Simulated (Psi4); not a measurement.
# GaHCl2 (SMILES [Cl][GaH][Cl]) at B3LYP/6-31G(d) (Cartesian functions)

Aim: the vertical ionisation energy of GaHCl2 at B3LYP/6-31G* (Cartesian functions), from 2 runs. 

The results are computed with Psi4 1.11.

### Step 1. Starting point

GaHCl2 has 4 atoms, charge 0, and is taken as a singlet. SMILES: `[Cl][GaH][Cl]`. The shape is that of a PBE0-D4/def2-TZVP optimisation.

Bond lengths: Cl1–Ga2 2.128 Å, Ga2–Cl3 2.128 Å, Ga2–H4 1.545 Å. Angles: Cl1–Ga2–Cl3 115.1°, Cl1–Ga2–H4 122.4°, Cl3–Ga2–H4 122.4°.

### Step 2. Energy and gradient at B3LYP/6-31G(d) (Cartesian functions)

File job.inp:

```
memory 1600 MB

molecule system {
  0 1
  Cl    -3.66814738    -0.18746083    -1.06467170
  Ga     0.19709843     0.27193159    -0.05555795
  Cl     1.94830763    -2.98557830     1.52274131
  H      1.62762111     2.78715706    -0.44087310
  units au
  symmetry c1
}

set {
  basis 6-31G*
  puream false
  e_convergence 1e-09
  d_convergence 1e-08
  scf_type pk
  dft_radial_points 99
  dft_spherical_points 590
}

gradient("b3lyp")
print_variables()
```

Launch:

```sh
$ psi4 -n 1 job.inp job.out
```

job.out (excerpt; [...] marks lines left out):

```text
[...]
  Running in c1 symmetry.
[...]
  Nuclear repulsion =  320.883756725071351
[...]
  Multiplicity = 1
[...]
  Nalpha       = 33
  Nbeta        = 33
[...]
    Number of basis functions: 75
[...]
   @RKS iter   1: -2843.52055803782332   -1.05663e+00   4.28288e-02 DIIS/ADIIS
[...]
   @RKS iter  12: -2845.72553490067048    1.81899e-12   3.38544e-09 DIIS
[...]
    Orbital Energies [Eh]
    ---------------------
    Doubly Occupied:
       1A   -372.631083     2A   -101.546198     3A   -101.546195
       4A    -46.014346     5A    -40.771917     6A    -40.768475
       7A    -40.767842     8A     -9.464203     9A     -9.464198
      10A     -7.225166    11A     -7.225138    12A     -7.220198
      13A     -7.220186    14A     -7.219042    15A     -7.219034
      16A     -5.582325    17A     -3.869011    18A     -3.862507
      19A     -3.860062    20A     -0.908079    21A     -0.906106
      22A     -0.898654    23A     -0.896622    24A     -0.896067
      25A     -0.821104    26A     -0.803348    27A     -0.488626
      28A     -0.385046    29A     -0.383997    30A     -0.350588
      31A     -0.332109    32A     -0.327004    33A     -0.323989
[...]
  @RKS Final Energy: -2845.72553490067048
   => Energetics <=
    Nuclear Repulsion Energy =            320.8837567250713505
    One-Electron Energy =               -4593.8047899832945404
    Two-Electron Energy =                1533.4239901255143650
    DFT Exchange-Correlation Energy =    -106.2284917679612448
    Empirical Dispersion Energy =           0.0000000000000000
    VV10 Nonlocal Energy =                  0.0000000000000000
    Total Energy =                      -2845.7255349006704819
[...]
 Multipole Moments:
 ------------------------------------------------------------------------------------
     Multipole            Electronic (a.u.)      Nuclear  (a.u.)        Total (a.u.)
 ------------------------------------------------------------------------------------
 L = 1.  Multiply by 2.5417464519 to convert [e a0] to [Debye]
 Dipole X            :          0.6555022           -0.3057143            0.3497880
 Dipole Y            :          1.1523786           -0.5374662            0.6149124
 Dipole Z            :         -0.1763549            0.0822271           -0.0941278
 Magnitude           :                                                    0.7136728
[...]
  -Total Gradient:
     Atom            X                  Y                   Z
    ------   -----------------  -----------------  -----------------
       1        0.008321001543     0.000656495942     0.002279358775
       2       -0.003439240600    -0.006057203944     0.000931290306
       3       -0.004067483116     0.006831744271    -0.003428891926
       4       -0.000813498153    -0.001429666729     0.000218033199
[...]
```

Wall time 8.1 s (1 thread of Intel Xeon 6975P-C (Granite Rapids), shared host); peak memory 0.63 GiB.

### Step 3. The doublet cation at the same level

File cl2gah.json:

```json
{
  "schema_name": "qcschema_input",
  "schema_version": 1,
  "molecule": {
    "schema_name": "qcschema_molecule",
    "schema_version": 2,
    "symbols": ["Cl", "Ga", "Cl", "H"],
    "geometry": [-3.66814738, -0.18746083, -1.0646717, 0.19709843, 0.27193159, -0.05555795, 1.94830763, -2.9855783, 1.52274131, 1.62762111, 2.78715706, -0.4408731],
    "molecular_charge": 1,
    "molecular_multiplicity": 2,
    "fix_symmetry": "c1",
    "fix_com": true,
    "fix_orientation": true
  },
  "driver": "gradient",
  "model": {
    "method": "b3lyp",
    "basis": "6-31G*"
  },
  "keywords": {
    "reference": "uks",
    "puream": false,
    "e_convergence": 1e-09,
    "d_convergence": 1e-08,
    "scf_type": "pk",
    "dft_radial_points": 99,
    "dft_spherical_points": 590,
    "maxiter": 200
  }
}
```

Launch:

```sh
$ psi4 --qcschema cl2gah.json -n 1 --memory 1600MB
```

stdout (excerpt; [...] marks lines left out):

```text
[...]
  Running in c1 symmetry.
[...]
  Nuclear repulsion =  320.883756725071351
[...]
  Multiplicity = 2
[...]
  Nalpha       = 33
  Nbeta        = 32
[...]
    Number of basis functions: 75
[...]
   @UKS iter   1: -2843.08221433277185   -6.18285e-01   4.29672e-02 DIIS/ADIIS
[...]
   @UKS iter  16: -2845.31000330309098   -4.09273e-12   5.70566e-09 DIIS
[...]
   @S^2 Observed:                7.557552228E-01
[...]
  @UKS Final Energy: -2845.31000330309098
   => Energetics <=
    Nuclear Repulsion Energy =            320.8837567250713505
    One-Electron Energy =               -4577.4339290672742209
    Two-Electron Energy =                1517.1955314641195400
    DFT Exchange-Correlation Energy =    -105.9553624250081469
    Empirical Dispersion Energy =           0.0000000000000000
    VV10 Nonlocal Energy =                  0.0000000000000000
    Total Energy =                      -2845.3100033030914346
[...]
 Multipole Moments:
 ------------------------------------------------------------------------------------
     Multipole            Electronic (a.u.)      Nuclear  (a.u.)        Total (a.u.)
 ------------------------------------------------------------------------------------
 L = 1.  Multiply by 2.5417464519 to convert [e a0] to [Debye]
 Dipole X            :         21.2945070          -21.4996033           -0.2050963
 Dipole Y            :         42.2895703          -42.7246289           -0.4350586
 Dipole Z            :         -5.5713154            5.6240138            0.0526984
 Magnitude           :                                                    0.4838570
[...]
  -Total Gradient:
     Atom            X                  Y                   Z
    ------   -----------------  -----------------  -----------------
       1        0.020521803078     0.011702716239     0.002360466096
       2       -0.020397225864    -0.035865956509     0.005494836276
       3       -0.001087719893     0.022470552437    -0.007595341684
       4        0.000963818857     0.001693876021    -0.000260142507
[...]
```

The result, in JSON:

```text
{
 "driver": "gradient",
 "model": {
  "method": "b3lyp",
  "basis": "6-31G*"
 },
 "success": true,
 "return_result": [0.02052180307839571, 0.011702716238509983, 0.0023604660961870153, -0.020397225864468745, -0.035865956509004863, 0.0054948362762041805, -0.0010877198926738801, 0.022470552437348856, -0.007595341684252452, 0.0009638188565677386, 0.0016938760206390985, -0.0002601425069348323],
 "properties": {
  "calcinfo_nbasis": 75,
  "calcinfo_nmo": 75,
  "calcinfo_nalpha": 33,
  "calcinfo_nbeta": 32,
  "calcinfo_natom": 4,
  "nuclear_repulsion_energy": 320.88375672507135,
  "return_energy": -2845.310003303091,
  "return_gradient": [0.02052180307839571, 0.011702716238509983, 0.0023604660961870153, -0.020397225864468745, -0.035865956509004863, 0.0054948362762041805, -0.0010877198926738801, 0.022470552437348856, -0.007595341684252452, 0.0009638188565677386, 0.0016938760206390985, -0.0002601425069348323],
  "scf_one_electron_energy": -4577.433929067274,
  "scf_two_electron_energy": 1517.1955314641195,
  "scf_xc_energy": -105.95536242500815,
  "scf_dipole_moment": [-0.20509626382667534, -0.4350585791218293, 0.052698423130055794],
  "scf_total_energy": -2845.310003303091,
  "scf_total_gradient": [0.02052180307839571, 0.011702716238509983, 0.0023604660961870153, -0.020397225864468745, -0.035865956509004863, 0.0054948362762041805, -0.0010877198926738801, 0.022470552437348856, -0.007595341684252452, 0.0009638188565677386, 0.0016938760206390985, -0.0002601425069348323],
  "scf_iterations": 16
 }
}
```

Wall time 12 s (1 thread of Intel Xeon 6975P-C (Granite Rapids), shared host); peak memory 0.64 GiB.

### Step 4. Outcome

Level: B3LYP/6-31G* (Cartesian functions).

| quantity | value |
| --- | --- |
| singlet GaHCl2: total energy | -2845.72553 Eh |
| singlet GaHCl2: dipole moment | 1.81 D |
| singlet GaHCl2: HOMO energy | -8.82 eV |
| singlet GaHCl2: LUMO energy | -2.00 eV |
| singlet GaHCl2: HOMO–LUMO gap | 6.82 eV |
| singlet GaHCl2: largest force on an atom | 0.445 eV/Å |
| doublet cation: total energy | -2845.31000 Eh |
| doublet cation: HOMO energy (highest over α and β) | -14.82 eV |
| doublet cation: LUMO energy (lowest over α and β) | -13.80 eV |
| doublet cation: ⟨S²⟩ | 0.756 |
| doublet cation: largest force on an atom | 2.140 eV/Å |
| vertical ionisation energy (to the doublet cation) | 11.307 eV |

In words: The vertical ionisation energy comes to 11.31 eV (1091 kJ/mol). The largest force (singlet GaHCl2) is 0.45 eV/Å: the shape isn't a stationary point for this species at this level. −ε(HOMO) before ionisation, 8.82 eV, is 2.49 eV below this ionisation energy.
